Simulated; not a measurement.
**CH4GeS: harmonic frequencies at the relaxed geometry**

At which frequencies does CH4GeS vibrate? Aim: harmonic frequencies at the relaxed geometry, for CH4GeS, run from a script. SMILES: [CH3][Ge][SH].

Computed with an electronic-structure code, driven from Python. Level of theory: Hartree-Fock/def2-SVP.

## 1. The system

Bond lengths: C1–Ge2 1.885 Å, Ge2–S3 2.206 Å, C1–H4 1.067 Å, C1–H5 1.127 Å, C1–H6 1.170 Å, S3–H7 1.450 Å. Angles: C1–Ge2–S3 107.7°, Ge2–C1–H4 111.9°, Ge2–C1–H5 113.1°, Ge2–C1–H6 110.8°, H4–C1–H5 106.2°, H4–C1–H6 109.3°, H5–C1–H6 105.2°, Ge2–S3–H7 92.5°.

The script holds or builds the structure itself.

## 2. The code

Input file freq_ch4ges.py:

```python
"""Vibrations and zero-point energy of CH4GeS."""

import logging
import sys

import dft as az
import numpy as np

logging.basicConfig(stream=sys.stdout, format="[%(levelname)s] %(message)s")
logger = logging.getLogger("ch4ges")
logger.setLevel(logging.INFO)

geometry = (
    az.Crystal.molecule()
    .atom("C", (-0.8846, 0.6674, -0.2713))
    .atom("Ge", (0.2801, -0.1525, 0.964))
    .atom("S", (1.6881, -1.4109, -0.1767))
    .atom("H", (-1.4124, -0.0509, -0.8571))
    .atom("H", (-0.3517, 1.3386, -1.0035))
    .atom("H", (-1.6522, 1.3597, 0.2765))
    .atom("H", (2.3939, -1.8193, 1.0224))
)

base = geometry.calculation()
base = base.basis(gaussian="def2-SVP").functional("hf")
symbols = [site.symbol for site in geometry.cartesian_sites]
start = np.array([site.position_ang for site in geometry.cartesian_sites], dtype=float)
def progress(event):
    if event["event"] == "relax_step":
        row = event["data"]
        logger.info(f"step {row['step']:3d}  E = {row['lagrangian_ev']:.6f} eV  largest force component {row['allowed_force_max_ev_ang']:.4f} eV/A")


data = base.relax(force_tolerance=0.003).session().plan().execute(on_event=progress).report
end = np.array(data["positions_ang"])

logger.info("final positions (A) and the move of each atom")
for symbol, xyz, old in zip(symbols, end, start):
    logger.info(f"{symbol:2s} {xyz[0]:10.5f} {xyz[1]:10.5f} {xyz[2]:10.5f}   {np.linalg.norm(xyz - old):7.4f}")

# frequencies need a stationary point, so they are taken at the relaxed geometry
minimum = az.Crystal.molecule()
for symbol, place in zip(symbols, end):
    minimum = minimum.atom(symbol, place.tolist())
vibrating = (
    minimum.calculation()
    .basis(gaussian="def2-SVP")  # the orbital basis, by name
    .functional("hf")
    .phonons(temperatures=(298.15, 498.15, 100))
)
vib = vibrating.run().report["vibrations"]
sums = vib["harmonic_sums"]
modes = [m["omega_inv_cm"] for m in sums["modes_at_gamma"] if m["rigid_motion"] == "no"]
print("frequencies (1/cm):", " ".join(f"{w:.0f}" for w in modes))
print("imaginary modes:", sum(w < 0 for w in modes), " zero-point energy:", round(sums["zero_point_energy_ev"], 4), "eV")
logger.info("T (K)   F_vib (eV)   S_vib (meV/K)   C_vib (meV/K)")
for row in zip(sums["temperatures_k"], sums["vibrational_free_energy_ev"], vib["entropy_ev_per_k"], vib["heat_capacity_ev_per_k"]):
    logger.info(f"{row[0]:6.1f} {row[1]:11.4f} {1000 * row[2]:13.4f} {1000 * row[3]:15.4f}")
```

## 3. The input behind the calls

The package turns the script's settings into the engine's input (first run):

```yaml
crystal:
  periodic: [false, false, false]
  atoms:
    - { symbol: C, position_ang: [-0.8846, 0.6674, -0.2713] }
    - { symbol: Ge, position_ang: [0.2801, -0.1525, 0.964] }
    - { symbol: S, position_ang: [1.6881, -1.4109, -0.1767] }
    - { symbol: H, position_ang: [-1.4124, -0.0509, -0.8571] }
    - { symbol: H, position_ang: [-0.3517, 1.3386, -1.0035] }
    - { symbol: H, position_ang: [-1.6522, 1.3597, 0.2765] }
    - { symbol: H, position_ang: [2.3939, -1.8193, 1.0224] }
basis:
  gaussian:
    orbitals: def2-SVP
hamiltonian:
  xc: hf
relax:
  f_tol: 0.003
```

## 4. The run

The run is started by

```bash
$ python freq_ch4ges.py
```

The program printed:

```text
[INFO] step   1  E = -68373.250510 eV  largest force component 3.3116 eV/A
[INFO] step   2  E = -68373.716553 eV  largest force component 1.1672 eV/A
[INFO] step   3  E = -68373.745992 eV  largest force component 0.5171 eV/A
[INFO] step   4  E = -68373.786316 eV  largest force component 0.1772 eV/A
[INFO] step   5  E = -68373.789923 eV  largest force component 0.0821 eV/A
[INFO] step   6  E = -68373.790674 eV  largest force component 0.0272 eV/A
[INFO] step   7  E = -68373.790742 eV  largest force component 0.0024 eV/A
[INFO] final positions (A) and the move of each atom
[INFO] C    -0.86762    0.67294   -0.26466    0.0191
[INFO] Ge    0.25148   -0.07781    1.20917    0.2579
[INFO] S     1.56834   -1.29239   -0.14023    0.1724
[INFO] H    -1.34433   -0.12730   -0.83734    0.1042
[INFO] H    -0.25073    1.25271   -0.95711    0.1404
[INFO] H    -1.64443    1.32470    0.13831    0.1428
[INFO] H     2.34849   -1.82075    0.80616    0.2210
frequencies (1/cm): 44 197 397 413 576 703 757 882 1361 1544 1556 2863 3161 3254 3272
imaginary modes: 0  zero-point energy: 1.3006 eV
[INFO] T (K)   F_vib (eV)   S_vib (meV/K)   C_vib (meV/K)
[INFO]  298.1      1.2340        0.4489          0.4399
[INFO]  398.1      1.1819        0.5918          0.5490
[INFO]  498.1      1.1160        0.7245          0.6356
```

Wall time 51 s (1 thread of Arm Neoverse V2, shared host); peak memory 0.24 GiB.

## 5. Inputs of later runs

The engine's inputs for the other runs:

Run 2, against run 1:

```diff
@@ -4,7 +4,7 @@
-    - { symbol: C, position_ang: [-0.8846, 0.6674, -0.2713] }
-    - { symbol: Ge, position_ang: [0.2801, -0.1525, 0.964] }
-    - { symbol: S, position_ang: [1.6881, -1.4109, -0.1767] }
-    - { symbol: H, position_ang: [-1.4124, -0.0509, -0.8571] }
-    - { symbol: H, position_ang: [-0.3517, 1.3386, -1.0035] }
-    - { symbol: H, position_ang: [-1.6522, 1.3597, 0.2765] }
-    - { symbol: H, position_ang: [2.3939, -1.8193, 1.0224] }
+    - { symbol: C, position_ang: [-0.8676160098992497, 0.6729420909650516, -0.26466003139857164] }
+    - { symbol: Ge, position_ang: [0.2514800133747794, -0.07780638998161586, 1.2091661236212852] }
+    - { symbol: S, position_ang: [1.5683375351569708, -1.2923887361380038, -0.1402311753581647] }
+    - { symbol: H, position_ang: [-1.3443286522191316, -0.12730454532758062, -0.837338914881376] }
+    - { symbol: H, position_ang: [-0.25073396635857303, 1.2527082887267842, -0.9571114256176566] }
+    - { symbol: H, position_ang: [-1.6444302795686108, 1.324701011212574, 0.1383121532389721] }
+    - { symbol: H, position_ang: [2.348491359513815, -1.8207517194572098, 0.8061632703955113] }
@@ -16,2 +16,5 @@
-relax:
-  f_tol: 0.003
+phonons:
+  temperatures:
+    t_min: 298.15
+    t_max: 498.15
+    t_step: 100.0
```

## 6. The engine's runs

One row for each of the 2 runs:

| run | kind of run | energy from run 1 (eV) | SCF cycles in all | CPU time (s) |
| --- | --- | --- | --- | --- |
| 1 | relaxation | 0.0000 | 64 | 10 |
| 2 | phonons | 0.0000 | 263 | 40 |

## 7. Path of the relaxation of run 1

Step by step:

```csv
step,energy from step 1 (eV),largest force component (eV/Å)
1,0.0000,3.3116
2,-0.4660,1.1672
3,-0.4955,0.5171
4,-0.5358,0.1772
5,-0.5394,0.0821
6,-0.5402,0.0272
7,-0.5402,0.0024
```

Step 1 is the start.

Before: Bond lengths: C1–Ge2 1.885 Å, Ge2–S3 2.206 Å, C1–H4 1.067 Å, C1–H5 1.127 Å, C1–H6 1.170 Å, S3–H7 1.450 Å. Angles: C1–Ge2–S3 107.7°, Ge2–C1–H4 111.9°, Ge2–C1–H5 113.1°, Ge2–C1–H6 110.8°, H4–C1–H5 106.2°, H4–C1–H6 109.3°, H5–C1–H6 105.2°, Ge2–S3–H7 92.5°.

After: Bond lengths: C1–Ge2 1.997 Å, Ge2–S3 2.243 Å, C1–H4 1.093 Å, C1–H5 1.094 Å, C1–H6 1.091 Å, S3–H7 1.335 Å. Angles: C1–Ge2–S3 95.1°, Ge2–C1–H4 110.8°, Ge2–C1–H5 110.5°, Ge2–C1–H6 110.5°, H4–C1–H5 107.6°, H4–C1–H6 108.7°, H5–C1–H6 108.6°, Ge2–S3–H7 97.5°.

## 8. Harmonic frequencies

Frequencies (cm⁻¹; negative: imaginary): 44, 197, 397, 413, 576, 703, 757, 882, 1361, 1544, 1556, 2863, 3161, 3254, 3272.

## 9. Outcome

```
                             quantity        value
                        runs compared            2
     moves of the relaxation of run 1            6
               energy gained in run 1     0.540 eV
last largest force component of run 1  0.0024 eV/Å
                    highest frequency    3272 cm⁻¹
                      imaginary modes            0
                    zero-point energy     1.301 eV
```

What this shows: Run 1: After 6 moves the largest shift is 0.258 Å, of atom 2 (Ge). All frequencies are real, so the geometry is a minimum. The values are harmonic; measured fundamentals also hold anharmonic shifts, mostly downward for stretches. The frequencies are harmonic and unscaled, in a modest basis.
